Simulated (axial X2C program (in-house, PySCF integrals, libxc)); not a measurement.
# MnO: bond curves with and without spin–orbit coupling, part 2 of 2

Computed with an in-house X2C program for linear molecules on PySCF integrals; all-electron X2C, Mn dyall-cv3z, O dyall-av3z.

### 9 PBE0, 2c

State followed: Ω = 5/2 (excess of +ω over −ω: ω = 5/2). The scan is laid around 1.630 Å, a first estimate of the minimum, and this SCF restarts from the orbitals of the search.

Output at 1.630 Å:

```text
two-component X2C + atomic mean field  PBE0
basis functions 162  fitting functions 881  grid points 5073
iter        total energy     max residual
   1      -1232.935211617     1.24e+00
   2      -1233.284742151     9.70e-03
   3      -1233.285655050     8.76e-03
   4      -1233.285688383     4.33e-03
   5      -1233.285786979     3.02e-03
   6      -1233.285822082     1.22e-03
   7      -1233.285827033     1.59e-04
   8      -1233.285827365     8.02e-05
   9      -1233.285827576     3.92e-05
  10      -1233.285827583     8.04e-06
converged
one-electron -1828.68848461  Coulomb 591.68474454  exact exchange -14.88397635  xc functional -46.02174811  nuclear repulsion 64.92971913  atomic mean-field constant -0.30608218
```

Along the bond, energies from the lowest point:

| R (Å) | E (eV) | μ (D) | HOMO (eV) | LUMO (eV) | iterations |
| --- | --- | --- | --- | --- | --- |
| 1.418 | 1.1414 | -3.24 | -6.45 | -2.16 | 45 |
| 1.483 | 0.4616 | -3.88 | -6.58 | -2.23 | 31 |
| 1.532 | 0.1758 | -4.31 | -6.68 | -2.31 | 34 |
| 1.581 | 0.0336 | -4.70 | -6.73 | -2.53 | 30 |
| 1.630 | 0.0000 | -5.04 | -6.74 | -2.72 | 10 |
| 1.687 | 0.0608 | -5.34 | -6.72 | -2.91 | 30 |
| 1.744 | 0.1963 | -5.55 | -6.70 | -3.05 | 27 |
| 1.817 | 0.4373 | -5.67 | -6.68 | -3.15 | 28 |
| 1.907 | 0.7828 | -5.71 | -6.64 | -3.18 | 27 |
| 2.038 | 1.3101 | -5.79 | -6.54 | -3.09 | 25 |

Dipoles are positive if O is the positive end.

Outer spinors at the reference distance:

| ω | occupied | ε (eV) | atomic character | λ mixture |
| --- | --- | --- | --- | --- |
| 1/2 | yes | -24.05 | 77% O s, 10% Mn d, 7% Mn p | 100% σ |
| -1/2 | yes | -24.02 | 77% O s, 9% Mn d, 8% Mn p | 100% σ |
| -1/2 | yes | -10.88 | 77% Mn d, 21% O p | 100% π |
| 3/2 | yes | -10.84 | 77% Mn d, 22% O p | 100% π |
| 1/2 | yes | -10.31 | 62% Mn d, 31% O p, 5% O s | 100% σ |
| -3/2 | yes | -10.11 | 99% Mn d | 100% δ |
| 5/2 | yes | -10.03 | 99% Mn d | 100% δ |
| -1/2 | yes | -9.33 | 76% O p, 16% Mn d, 4% O s | 100% σ |
| 1/2 | yes | -8.02 | 75% O p, 20% Mn d, 3% Mn p | 100% π |
| -3/2 | yes | -8.00 | 75% O p, 20% Mn d, 3% Mn p | 100% π |
| 1/2 | yes | -6.84 | 47% Mn s, 33% O p, 11% Mn d | 100% σ |
| -1/2 | yes | -6.77 | 66% O p, 21% Mn d, 11% Mn p | 100% π |
| 3/2 | yes | -6.74 | 66% O p, 22% Mn d, 11% Mn p | 100% π |
| 1/2 | no | -2.72 | 34% Mn p, 29% O p, 19% Mn s | 100% σ |
| -1/2 | no | -2.38 | 63% Mn s, 11% Mn d, 10% Mn p | 100% σ |
| 3/2 | no | -0.93 | 99% Mn d | 100% δ |
| -5/2 | no | -0.86 | 99% Mn d | 100% δ |

PBE0 fields in the half plane through the axis: z from -2.4 to 3.9 Å across, distance from the axis 0.15 to 2.25 Å upwards; Mn lies at z = 0 and O at z = 1.630 Å; the ELF is damped to zero where the density is low.

log10 density (e/bohr³). Ten even steps from '0' (-5.19 ) to '9' (1.39 ):
```
1122223333322222211100
1222333333333333221100
1223334444444433322110
2233444444444444433211
2233445555555555443221
2334455666666666543321
2334456787667776654321
2334467898767887654321
```

ELF. Ten even steps from ' ' (0.00 ) to '@' (0.86 ):
```
      ..::--======--..                      
    ..--++******++==::......                
    ::==******++++==::::::::::....          
  ..--==++**++==--::::::========::..        
  ..::--======--::....--**####**++::..      
  ....::::::--++++--..--%%@@@@@@##==::      
          ..++%%@@%%--==@@@@@@@@%%++::      
          ..####%%##++++%%....@@@@**--..    
```

Re = 1.623 Å, ωe = 875 cm⁻¹, ωexe = 6.63 cm⁻¹, Be = 0.5163 cm⁻¹, De = 4.02 eV, μ = -4.99 D.

### 10 HF, 2c

The SCF at the reference distance of 1.630 Å:

```text
two-component X2C + atomic mean field  HF
basis functions 162  fitting functions 881  grid points 5073
iter        total energy     max residual
   1      -1231.916008516     2.05e-01
   2      -1231.957746756     3.16e-02
   3      -1231.969409550     9.77e-02
   4      -1231.981798806     3.54e-02
   5      -1231.997495920     4.55e-02
   6      -1232.001961380     3.74e-02
   7      -1232.004011819     4.51e-03
   8      -1232.004252985     3.94e-03
   9      -1232.004311078     9.32e-04
  10      -1232.004326585     2.97e-04
  11      -1232.004330969     2.60e-04
  12      -1232.004331881     1.26e-04
  13      -1232.004332154     4.05e-05
  14      -1232.004332208     3.14e-05
  15      -1232.004332224     2.99e-05
  16      -1232.004332237     2.73e-05
  17      -1232.004332259     2.16e-05
  18      -1232.004332280     1.84e-05
  19      -1232.004332293     9.12e-06
  20      -1232.004332297     7.29e-06
  21      -1232.004332299     5.15e-06
  22      -1232.004332299     2.92e-06
converged
one-electron -1828.08906885  Coulomb 591.31505563  exact exchange -59.85395603  xc functional 0.00000000  nuclear repulsion 64.92971913  atomic mean-field constant -0.30608218
```

No constants are quoted: the lowest point is the long end of the scan.

### 11 PBE, 2c

Output at 1.630 Å:

```text
two-component X2C + atomic mean field  PBE
basis functions 162  fitting functions 881  grid points 5073
iter        total energy     max residual
   1      -1233.298614973     6.82e-02
   2      -1233.302223964     4.43e-02
   3      -1233.306495905     8.61e-03
   4      -1233.307015958     6.40e-03
   5      -1233.307236540     4.86e-03
   6      -1233.307318853     5.52e-04
   7      -1233.307321976     3.02e-04
   8      -1233.307322500     5.02e-05
   9      -1233.307322520     2.10e-05
  10      -1233.307322524     3.36e-06
converged
one-electron -1828.67165801  Coulomb 591.61718362  exact exchange 0.00000000  xc functional -60.87648508  nuclear repulsion 64.92971913  atomic mean-field constant -0.30608218
```

Re = 1.621 Å, ωe = 916 cm⁻¹, ωexe = 4.84 cm⁻¹, Be = 0.5176 cm⁻¹, De = 5.45 eV, μ = -4.23 D.

### 12 Correlated methods, 2c

Correlated methods: 13 electrons correlated (frozen shells, counted by type: Mn 3 s, 2 p; O 1 s), 261 virtual spinors in MP2, 90 natural virtuals in coupled cluster.

Output of the correlated part at 1.630 Å:

```text
correlated 13  virtual 261  natural virtual 90  E(MP2) -0.349223374  MP2 remainder -0.018771337
iter   CCSD correlation   residual
   1     -0.333671631   1.41e-01
   2     -0.344675637   8.75e-02
   3     -0.357653585   6.35e-02
   4     -0.363537746   3.69e-02
   5     -0.366155846   1.63e-02
   6     -0.366702884   6.34e-03
   7     -0.366834356   2.70e-03
   8     -0.366894541   1.42e-03
   9     -0.366837390   8.01e-04
  10     -0.366880303   4.65e-04
  11     -0.366873287   2.15e-04
  12     -0.366877392   1.01e-04
  13     -0.366872923   6.04e-05
  14     -0.366869511   3.73e-05
  15     -0.366868486   2.55e-05
  16     -0.366868039   1.85e-05
  17     -0.366868347   1.23e-05
  18     -0.366869087   7.12e-06
  19     -0.366869069   3.27e-06
(T) -0.016041984  T1 0.1099  D1 0.3435  max T2 0.071
```

MP2: No constants are quoted: the reference changes its character somewhere along the scan, so the fit is set aside.

CCSD: No constants are quoted: the reference changes its character somewhere along the scan, so the fit is set aside.

CCSD(T): No constants are quoted: the reference changes its character somewhere along the scan, so the fit is set aside.

### 13 A higher determinant, 2c

State: Ω = 3/2 (excess of +ω over −ω: 2 × ω = -1/2, ω = 5/2).

Output at the reference distance:

```text
two-component X2C + atomic mean field  PBE0
basis functions 162  fitting functions 881  grid points 5073
iter        total energy     max residual
   1      -1232.880991839     1.22e+00
   2      -1233.230163065     1.02e-02
   3      -1233.230986173     9.98e-03
   4      -1233.231239563     6.03e-03
   5      -1233.231316498     2.93e-03
   6      -1233.231339520     1.39e-04
   7      -1233.231340162     1.14e-04
   8      -1233.231340991     9.75e-05
   9      -1233.231341493     3.15e-05
  10      -1233.231341513     1.23e-05
  11      -1233.231341517     2.98e-06
converged
one-electron -1828.36565257  Coulomb 591.34556498  exact exchange -14.86089802  xc functional -45.97399285  nuclear repulsion 64.92971913  atomic mean-field constant -0.30608218
```

| R (Å) | E above the lowest PBE0 point (eV) |
| --- | --- |
| 1.418 | 2.400 |
| 1.483 | 1.770 |
| 1.532 | 1.534 |
| 1.581 | 1.450 |
| 1.630 | 1.483 |
| 1.687 | 1.622 |
| 1.744 | 1.817 |
| 1.817 | 2.080 |
| 1.907 | 2.399 |

No constants are quoted: the solution changes its character somewhere along the scan, so the fit is set aside.

### 14 The 2c curves together

Energy (eV) of the followed determinant, 2c, from each level's lowest point:

```csv
R (Å),PBE0,HF (jumps),MP2 (its reference jumps),CCSD (its reference jumps),CCSD(T) (its reference jumps),PBE
1.418,1.141,3.189,1.048,n/a,n/a,1.177
1.483,0.462,2.134,0.635,0.613,0.543,0.476
1.532,0.176,1.536,0.411,0.294,0.241,0.180
1.581,0.034,1.075,0.237,0.106,0.071,0.032
1.630,0.000,0.731,0.113,0.016,0.000,0.000
1.687,0.061,0.451,0.027,0.000,0.009,0.071
1.744,0.196,0.278,0.000,0.053,0.086,0.228
1.817,0.437,0.170,0.145,0.290,0.373,0.511
1.907,0.783,0.009,0.150,n/a,n/a,0.931
2.038,1.310,0.000,0.165,n/a,n/a,1.594
```

Time for the job: 2.3 min (1 thread of Arm Neoverse V2, shared host); peak memory 0.79 GiB.

### 15 Constants

What follows sums up all 2 parts.

Lowest determinant that the search found at its distance, spin-free: M_S = 5/2, Λ = 0 (beyond closed shells: σα, π+α, π-α, δ+α, δ-α).

Lowest determinant that the search found at its distance, 2c: Ω = 5/2 (excess of +ω over −ω: ω = 5/2).

| Hamiltonian | level | Re (Å) | ωe (cm⁻¹) | De (eV) | μ (D) |
| --- | --- | --- | --- | --- | --- |
| spin-free | PBE0 | 1.623 | 876 | 4.02 | -4.99 |
| spin-free | CCSD | 1.668 | 717 | 2.83 | n/a |
| spin-free | CCSD(T) | 1.651 | 763 | 3.06 | n/a |
| spin-free | PBE | 1.621 | 917 | 5.45 | -4.23 |
| 2c | PBE0 | 1.623 | 875 | 4.02 | -4.99 |
| 2c | PBE | 1.621 | 916 | 5.45 | -4.23 |

Dipoles are positive if O is the positive end. No constants: spin-free HF (too few points lie around the minimum for a second fit to confirm the first); spin-free MP2 (the reference is strongly spin-contaminated); 2c HF (the lowest point is the long end of the scan); 2c MP2 (the reference changes its character somewhere along the scan, so the fit is set aside); 2c CCSD (the reference changes its character somewhere along the scan, so the fit is set aside); 2c CCSD(T) (the reference changes its character somewhere along the scan, so the fit is set aside).

Time per point (s) on 1 thread of Arm Neoverse V2, shared host (2c runs); the times are rough: PBE0 0.78, PBE 0.48.

What this shows: At PBE0, going from spin-free to two-component changes Re by 0 mÅ, ωe by -0.1 %; the spin-free picture holds up (part of it comes from the scalar share of the two-electron terms). De moves by 0.00 eV; both De rest on single-determinant atoms, which can miss part of an open shell's spin–orbit lowering.

De refers to Mn + O, each in the lowest determinant found, which need not be this curve's own limit. Each curve is one determinant whose occupation by symmetry is held fixed; it was picked as the lowest of a PBE0 search that is not exhaustive. De is counted from the lowest determinant-based energies of the atoms at the same level, without counterpoise correction. Density functionals use the spin component along the axis (collinear). Coupled cluster ran in a truncated set of natural virtual spinors; the MP2 energy of the rest was added. With several unpaired electrons one determinant need not be a pure state. The spin-free determinant is spin-contaminated at some levels. T1 at Re is 0.076 (Lee–Taylor), above the customary mark of 0.02.
